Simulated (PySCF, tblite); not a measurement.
# C7H7BCl2: geometry, infrared bands and NMR shifts

Aim: predict the infrared bands and NMR shifts of C7H7BCl2 (`CC#C[C@@]1(B(Cl)Cl)C=C1C`).

The runs use tblite 0.8.0 and PySCF 2.14.0, with density-fitted response routines of our own; the level of theory stands in each step. All values are computed, except where a source is named. Atoms count from 0, in the outputs and in this text.

**1. The starting structure**

17 atoms, charge 0, multiplicity 1; geometry from: force field or distance geometry start.

Bonds of the start (Å): C0–C1 1.50, C1–C2 1.20, C2–C3 1.48, C3–B4 1.57, B4–Cl5 1.85, B4–Cl6 1.86, C3–C7 1.49, C7–C8 1.35, C8–C9 1.51, C8–C3 1.49, C0–H10 1.11, C0–H11 1.12, C0–H12 1.10, C7–H13 1.10, C9–H14 1.09, C9–H15 1.12, C9–H16 1.11.

**2. Relaxing the molecule with GFN2-xTB**

The job: settings as JSON, then the geometry in Å.

```
{"job": {"kind": "relax", "xc": "GFN2-xTB", "basis": "xTB"}, "charge": 0, "multiplicity": 1}
C      3.461100    -0.227600     0.665900
C      2.042600     0.031100     0.265600
C      0.904000     0.250700    -0.042900
C     -0.492600     0.523200    -0.442300
B     -0.918300     1.995800    -0.777300
Cl    -2.386200     2.718000     0.083200
Cl     0.297100     3.178100    -1.532900
C     -1.028500    -0.476600    -1.407200
C     -1.505600    -0.522500    -0.149100
C     -2.484000    -1.268400     0.723200
H      3.942100     0.711800     1.015500
H      4.012500    -0.663100    -0.203400
H      3.469100    -0.963800     1.477900
H     -1.024800    -0.878500    -2.435300
H     -2.357500    -1.052500     1.788100
H     -3.521700    -0.979200     0.405700
H     -2.416200    -2.364300     0.555500
```

Launch:

```sh
> OMP_NUM_THREADS=1 python probes_run.py task.json out
```

The driver reads the jobs from task.json and runs them one after another.

The program printed:

```text
step      E/eV     max force
  0    -783.08355    2.947
  1    -783.46644    2.899
  2    -783.50097    6.387
  3    -783.71823    1.431
  4    -783.75291    1.810
  5    -783.80026    0.653
  6    -783.82814    0.425
  7    -783.83844    0.363
  8    -783.84686    0.178
  9    -783.85334    0.259
 10    -783.86157    0.267
 11    -783.86795    0.226
 12    -783.87398    0.224
 13    -783.88033    0.224
 14    -783.88752    0.293
 15    -783.89457    0.284
 16    -783.90069    0.249
 17    -783.90608    0.246
 18    -783.91151    0.241
 19    -783.91632    0.185
 20    -783.92007    0.147
 21    -783.92335    0.180
 22    -783.92673    0.194
 23    -783.93055    0.176
 24    -783.93506    0.154
 25    -783.94015    0.187
 26    -783.94556    0.227
 27    -783.95154    0.230
 28    -783.95906    0.235
 29    -783.96912    0.242
 30    -783.98114    0.358
 31    -783.99251    0.346
 32    -784.00104    0.238
 33    -784.00713    0.224
 34    -784.00701    0.327
 35    -784.01615    0.274
 36    -784.01985    0.164
 37    -784.02571    0.162
 38    -784.02872    0.133
 39    -784.03333    0.152
 40    -784.03732    0.135
 41    -784.04088    0.150
 42    -784.04337    0.185
 43    -784.04566    0.124
 44    -784.04804    0.102
 45    -784.05071    0.093
 46    -784.05330    0.109
 47    -784.05561    0.108
 48    -784.05713    0.083
 49    -784.05843    0.079
 50    -784.05960    0.079
 51    -784.06044    0.067
 52    -784.06112    0.064
 53    -784.06184    0.072
 54    -784.06281    0.081
 55    -784.06404    0.090
 56    -784.06527    0.090
 57    -784.06687    0.085
 58    -784.06886    0.107
 59    -784.07079    0.080
 60    -784.07201    0.172
 61    -784.07318    0.085
 62    -784.07408    0.076
 63    -784.07518    0.057
 64    -784.07583    0.046
 65    -784.07642    0.045
 66    -784.07663    0.034
 67    -784.07684    0.036
 68    -784.07703    0.033
 69    -784.07724    0.039
 70    -784.07744    0.038
 71    -784.07770    0.038
 72    -784.07805    0.049
 73    -784.07846    0.054
 74    -784.07880    0.049
 75    -784.07903    0.037
 76    -784.07921    0.034
 77    -784.07943    0.039
 78    -784.07975    0.046
 79    -784.08010    0.055
 80    -784.08039    0.047
 81    -784.08063    0.032
 82    -784.08088    0.034
 83    -784.08120    0.045
 84    -784.08160    0.055
 85    -784.08201    0.047
 86    -784.08236    0.035
 87    -784.08266    0.035
 88    -784.08291    0.042
 89    -784.08310    0.034
 90    -784.08331    0.050
 91    -784.08355    0.044
 92    -784.08410    0.063
 93    -784.08454    0.070
 94    -784.08521    0.074
 95    -784.08571    0.071
 96    -784.08625    0.063
 97    -784.08692    0.079
 98    -784.08776    0.073
 99    -784.08851    0.100
100    -784.08855    0.108
101    -784.08939    0.040
102    -784.08962    0.039
103    -784.09027    0.083
104    -784.09062    0.048
105    -784.09088    0.038
106    -784.09102    0.046
107    -784.09111    0.112
108    -784.09129    0.033
109    -784.09154    0.079
110    -784.09173    0.112
111    -784.09190    0.047
112    -784.09210    0.051
113    -784.09226    0.075
114    -784.09243    0.055
115    -784.09253    0.021
116    -784.09260    0.031
117    -784.09266    0.041
118    -784.09271    0.029
119    -784.09278    0.018
120    -784.09288    0.041
121    -784.09302    0.065
122    -784.09322    0.069
123    -784.09346    0.040
124    -784.09372    0.048
125    -784.09392    0.054
126    -784.09426    0.048
127    -784.09463    0.031
128    -784.09474    0.024
129    -784.09484    0.021
130    -784.09488    0.011
131    -784.09491    0.015
132    -784.09493    0.016
133    -784.09495    0.015
134    -784.09498    0.016
135    -784.09501    0.017
136    -784.09504    0.016
137    -784.09508    0.012
138    -784.09511    0.010
139    -784.09514    0.007
```

Along the way: (not every step is listed)

```tsv
step	energy from step 0 (eV)	largest force (eV/Å)
0	0.0000	2.9465
1	-0.3829	2.8988
2	-0.4174	6.3866
3	-0.6347	1.4307
4	-0.6694	1.8101
5	-0.7167	0.6526
6	-0.7446	0.4251
7	-0.7549	0.3627
8	-0.7633	0.1783
20	-0.8365	0.1475
32	-0.9175	0.2379
44	-0.9645	0.1022
56	-0.9817	0.0903
68	-0.9935	0.0328
80	-0.9968	0.0469
92	-1.0006	0.0626
104	-1.0071	0.0476
116	-1.0091	0.0314
128	-1.0112	0.0238
134	-1.0114	0.0164
135	-1.0115	0.0166
136	-1.0115	0.0156
137	-1.0115	0.0122
138	-1.0116	0.0105
139	-1.0116	0.0073
```

Close pairs (by a distance rule), those that changed most:

```tsv
bond	before (Å)	after (Å)	change (Å)
B4–Cl6	1.856	1.723	-0.134
B4–Cl5	1.848	1.734	-0.115
C3–C8	1.485	1.552	+0.067
C7–C8	1.346	1.286	-0.061
C3–C7	1.489	1.547	+0.057
C8–C9	1.508	1.458	-0.051
C0–C1	1.496	1.447	-0.050
C7–H13	1.104	1.059	-0.045
```

The next job starts from the end point, and lists it.

**3. Infrared spectrum with GFN2-xTB**

The job: settings as JSON, then the geometry in Å.

```
{"job": {"kind": "ir", "xc": "GFN2-xTB", "basis": "xTB"}, "charge": 0, "multiplicity": 1}
C      3.342617    -0.244737     0.659466
C      1.990234     0.006031     0.211128
C      0.870768     0.218754    -0.165669
C     -0.473118     0.479083    -0.612065
B     -0.954616     1.947057    -0.700683
Cl    -2.572061     2.286773    -1.224151
Cl     0.064971     3.267103    -0.269973
C     -1.100192    -0.591438    -1.535378
C     -1.510721    -0.637523    -0.317818
C     -2.277077    -1.131426     0.819329
H      3.795471     0.685469     1.001055
H      3.940426    -0.648416    -0.157653
H      3.340070    -0.959209     1.482667
H     -1.053309    -0.917086    -2.542165
H     -1.602953    -1.378391     1.639433
H     -2.960320    -0.354659     1.164113
H     -2.847189    -2.015355     0.538455
```

The program printed:

```text
mode    cm-1     km/mol
  1     -21.8      0.04
  2      33.3      0.08
  3      57.4      0.51
  4      76.3      1.14
  5      92.8      0.33
  6     112.2      0.16
  7     154.7      2.06
  8     208.9      0.70
  9     230.1      1.40
 10     270.4      1.53
 11     279.4      1.30
 12     293.2      1.28
 13     335.2      2.95
 14     391.9      0.18
 15     452.6      9.02
 16     490.1      6.90
 17     523.3      6.08
 18     644.6     19.89
 19     679.8      7.85
 20     739.2     92.37
 21     785.6     83.69
 22     880.1      9.00
 23     995.3     51.65
 24    1000.7      3.67
 25    1023.0      0.31
 26    1023.8      1.52
 27    1028.0      8.89
 28    1078.1     63.85
 29    1107.9    263.75
 30    1264.8     57.45
 31    1382.2     14.18
 32    1390.2      3.13
 33    1444.3      7.06
 34    1451.4      6.86
 35    1456.8      5.23
 36    1457.4      4.71
 37    1929.5     23.62
 38    2399.1      9.22
 39    2998.4     24.01
 40    2999.6      8.26
 41    3002.2     29.87
 42    3010.9     27.87
 43    3011.9      7.21
 44    3022.8     19.80
 45    3262.9      2.02
```

Which atoms move in the most intense modes:

```tsv
cm⁻¹	km/mol	atoms
739	92.4	B4 64 %
786	83.7	B4 60 %, C3 13 %
995	51.6	C7 22 %, C9 22 %, B4 10 %
1078	63.9	H16 30 %, C8 25 %, C9 15 %
1108	263.8	C3 59 %, B4 22 %
1265	57.5	C3 44 %, C1 19 %, C2 18 %
3002	29.9	H11 41 %, H12 30 %, H10 21 %
3011	27.9	H10 72 %, H11 13 %, H12 11 %
```

**4. NMR shieldings: PBE0/pcSseg-1**

Settings changed since step 3:

```diff
@@ -1,2 +1,2 @@
-{"job": {"kind": "ir", "xc": "GFN2-xTB", "basis": "xTB"}, "charge": 0, "multiplicity": 1}
+{"job": {"kind": "nmr", "xc": "PBE0", "basis": "pcSseg-1"}, "charge": 0, "multiplicity": 1}
 C      3.342617    -0.244737     0.659466
```

Level: GIAO PBE0/pcSseg-1 NMR shielding, non-relativistic, gas phase.

The program printed:

```text
coarse grid: 16280 points
cycle   1  E = -1215.3052418139  dE =  1.631e+00  |g| = 4.406e-01  |ddm| = 4.523e+00
cycle   2  E = -1215.3146311044  dE = -9.389e-03  |g| = 4.155e-01  |ddm| = 1.149e+00
cycle   3  E = -1215.3585790597  dE = -4.395e-02  |g| = 7.336e-02  |ddm| = 5.551e-01
cycle   4  E = -1215.3595594086  dE = -9.803e-04  |g| = 4.289e-02  |ddm| = 1.848e-01
cycle   5  E = -1215.3599639741  dE = -4.046e-04  |g| = 1.775e-02  |ddm| = 6.261e-02
cycle   6  E = -1215.3600359003  dE = -7.193e-05  |g| = 4.046e-03  |ddm| = 2.203e-02
cycle   7  E = -1215.3600396000  dE = -3.700e-06  |g| = 1.369e-03  |ddm| = 5.622e-03
final grid: 150760 points
cycle   8  E = -1215.4171673540  dE = -4.529e-05  |g| = 7.936e-03  |ddm| = 8.022e-02
cycle   9  E = -1215.4171619887  dE =  5.365e-06  |g| = 9.050e-03  |ddm| = 2.149e-02
cycle  10  E = -1215.4171818984  dE = -1.991e-05  |g| = 2.188e-03  |ddm| = 1.135e-02
cycle  11  E = -1215.4171829828  dE = -1.084e-06  |g| = 4.912e-04  |ddm| = 2.505e-03
cycle  12  E = -1215.4171830342  dE = -5.145e-08  |g| = 1.420e-04  |ddm| = 7.080e-04
cycle  13  E = -1215.4171830382  dE = -3.929e-09  |g| = 6.454e-05  |ddm| = 2.197e-04
cycle  14  E = -1215.4171830391  dE = -9.463e-10  |g| = 2.068e-05  |ddm| = 7.291e-05
converged SCF energy = -1215.4171830391

GIAO shielding tensors (ppm)
atom      isotropic    diamagn.    paramagn.     s11        s22        s33       span
  0 C      182.158     254.519     -72.361    174.318    174.908    197.247     22.930
  1 C      107.419     269.053    -161.634     23.973     28.891    269.395    245.422
  2 C       96.821     253.595    -156.773      4.347     12.474    273.643    269.295
  3 C      162.984     252.012     -89.029    103.085    138.852    247.014    143.928
  4 B       39.614     190.840    -151.226     -8.590     44.737     82.694     91.285
  5 Cl     717.348    1147.131    -429.783    440.587    753.149    958.309    517.722
  6 Cl     677.963    1147.668    -469.705    384.850    730.194    918.846    533.996
  7 C       80.875     254.778    -173.903    -39.261    129.577    152.309    191.569
  8 C       62.937     264.469    -201.532    -66.919    109.919    145.810    212.729
  9 C      175.187     247.936     -72.749    162.061    174.747    188.751     26.691
 10 H       29.620      28.690       0.930     24.084     28.426     36.351     12.268
 11 H       29.757      28.671       1.085     24.296     27.920     37.054     12.757
 12 H       29.796      30.463      -0.668     24.255     28.161     36.971     12.716
 13 H       25.573      34.643      -9.069     23.376     25.005     28.339      4.963
 14 H       29.350      30.748      -1.398     24.430     28.116     35.505     11.074
 15 H       29.540      28.161       1.379     24.371     28.921     35.327     10.956
 16 H       29.232      26.312       2.920     24.445     26.997     36.254     11.809
```

Run time: 2.4 min. Hardware: 1 thread of Intel Xeon at 2.50GHz, shared host; peak memory 0.94 GiB.

Shifts follow as δ = σ(reference) − σ, with reference shieldings (ppm) from runs at the same level and on the same kind of geometry: ¹H TMS 31.72, ¹³C TMS 186.9, ¹¹B BF3·OEt2 100.1, ³⁵Cl HCl 950. The references are single molecules in the gas phase. Atoms listed in one row are averaged.

```tsv
atoms	environment	σ (ppm)	δ (ppm)	δ scaled to CDCl3
C8	fully substituted alkene carbon	62.9	124.0	119.1
C7	alkene CH	80.9	106.1	101.6
C2	alkyne carbon	96.8	90.1	86.0
C1	alkyne carbon	107.4	79.5	75.7
C3	three-membered-ring carbon	163.0	23.9	21.5
C9	allylic methyl carbon	175.2	11.7	9.5
C0	propargylic methyl carbon	182.2	4.8	2.7
H13	hydrogen on an alkene CH	25.57	6.14	5.90
H14, H15, H16	hydrogen on an allylic methyl carbon	29.37	2.34	2.31
H10, H11, H12	hydrogen on a propargylic methyl carbon	29.72	1.99	1.98
B4	boron bonded to C, 2 Cl	39.6	60.5	–
Cl5, Cl6	chlorine bonded to B	698	252	–
```

The scaled column applies a straight-line fit of computed shieldings to shifts measured in CDCl3, with any fitted terms for Cl, Br or S neighbours (root-mean-square error 0.16 ppm for H, 1.9 ppm for C).

The run also stored atomic charges by several schemes (e):

```tsv
atoms	Mulliken	IAO	Hirshfeld	ESP fit
C0	-0.19	-0.43	-0.10	-0.57
C1	-0.35	-0.06	-0.06	0.30
C2	0.29	-0.09	-0.09	-0.70
C3	-0.64	-0.15	-0.09	0.66
B4	0.59	0.12	0.14	-0.01
Cl5, Cl6	-0.19	-0.05	-0.07	-0.10
C7	-0.05	-0.14	-0.04	-0.44
C8	-0.04	0.07	0.03	0.19
C9	-0.17	-0.43	-0.10	-0.62
```

Mayer bond orders: C0–C1 1.25, C1–C2 2.45, C2–C3 1.02, C3–B4 0.94, B4–Cl5 1.12, B4–Cl6 1.18, C3–C7 0.93, C7–C8 1.68, C8–C9 1.13, C8–C3 0.90.

Ring of atoms C3, C7, C8: NICS(0) -35.3, NICS(1) -7.4, NICS(1)zz -19.1 ppm (means of both faces).

The two faces differ (NICS(1)zz -22.3 and -15.9 ppm).

In rings of three or four atoms NICS is ruled by the nearby σ bonds, so it says little on aromaticity.

Orbitals, density, ELF and potential are computed afterwards from the orbital file.

Frontier orbitals at PBE0/pcSseg-1, with the share of their density that lies nearest to each atom:

```tsv
orbital	energy (eV)	lies on
HOMO	-6.80	C1 35 %; C2 27 %; C3 11 %
LUMO	-1.08	B4 49 %; Cl5, Cl6 about 11 % each; C7, C8 about 8 % each
```

ELF in a plane through or near 6 of the atoms.

Ten even steps from ' ' (0.00) to '@' (1.00):
```
                                                        
                                                        
                                                        
                                                        
                                    ..++++..            
          ..::..                  ::%%@@@@@@--          
          **%%%%..              ..--%%@@@@@@==          
        ..**%%%%....--==::    ..==##**####==            
        ..++**++++++**##**::  ==++**%%==..              
        ::**..::@@::--%%****--**==..**==                
        ::****++##::====**##====##++++::                
        ..----..==**%%##++%%::--++..    ....            
                ..==++==::::%%@@%%::--##%%**--          
                            ==--..####++%%%%==          
                      ..::--==----%%++--####==          
                    ..==****==....++%%%%%%**::          
                      --==++==..  ..++**++::            
                        ..::::      ..::..              
                                                        
                                                        
```
The map spans 13.0 Å across and 11.3 Å up, centred on the molecule. Atoms in the plane (x, y in Å): C0 (-3.4, 0.4), C1 (-2.0, 0.0), C2 (-0.8, -0.3), C3 (0.5, -0.7), C8 (1.6, 0.5), H16 (2.8, 2.1).

On the surface of density 0.002 e/bohr³ the electrostatic potential runs from -1.04 V near C1 to 1.21 V near H13.

**5. Summary of results**

```
                                                                quantity                                          value
                               strongest single infrared mode (GFN2-xTB)                          1108 cm⁻¹, 264 km/mol
                                            zero-point energy (GFN2-xTB)                                  72.2 kcal/mol
                                  ¹³C shifts against TMS (PBE0/pcSseg-1)  124.0, 106.1, 90.1, 79.5, 23.9, 11.7, 4.8 ppm
  ¹H shifts against TMS (PBE0/pcSseg-1, means over atoms taken as alike)                           6.14, 2.34, 1.99 ppm
                             ¹¹B shifts against BF3·OEt2 (PBE0/pcSseg-1)                                       60.5 ppm
³⁵Cl shifts against HCl (PBE0/pcSseg-1, means over atoms taken as alike)                                        252 ppm
                                   surface potential, least and greatest                             -1.04 V and 1.21 V
```

**Reading.** The optimisation took 139 steps and gained 1.012 eV; among the close pairs (by a distance rule), B4–Cl6 changed most, from 1.856 to 1.723 Å. The lowest mode is imaginary (22i cm⁻¹), so the xTB geometry is not a minimum. The strongest single mode, at 1108 cm⁻¹, moves mainly C3. Unscaled tight-binding wavenumbers are off by several per cent, some by more. Its intensities can rank the bands wrongly. The most deshielded hydrogen is H13 (hydrogen on an alkene CH), at 6.14 ppm: attached to an sp2 carbon and in the plane of the double bond. At PBE0/pcSseg-1: The widest tensor belongs to Cl5, Cl6: span 526 ppm, with a paramagnetic part of -450 ppm. By nearest atom (PBE0/pcSseg-1), the HOMO sits on C1 35 %; C2 27 % and the LUMO on B4 49 %; Cl5, Cl6 about 11 % each.
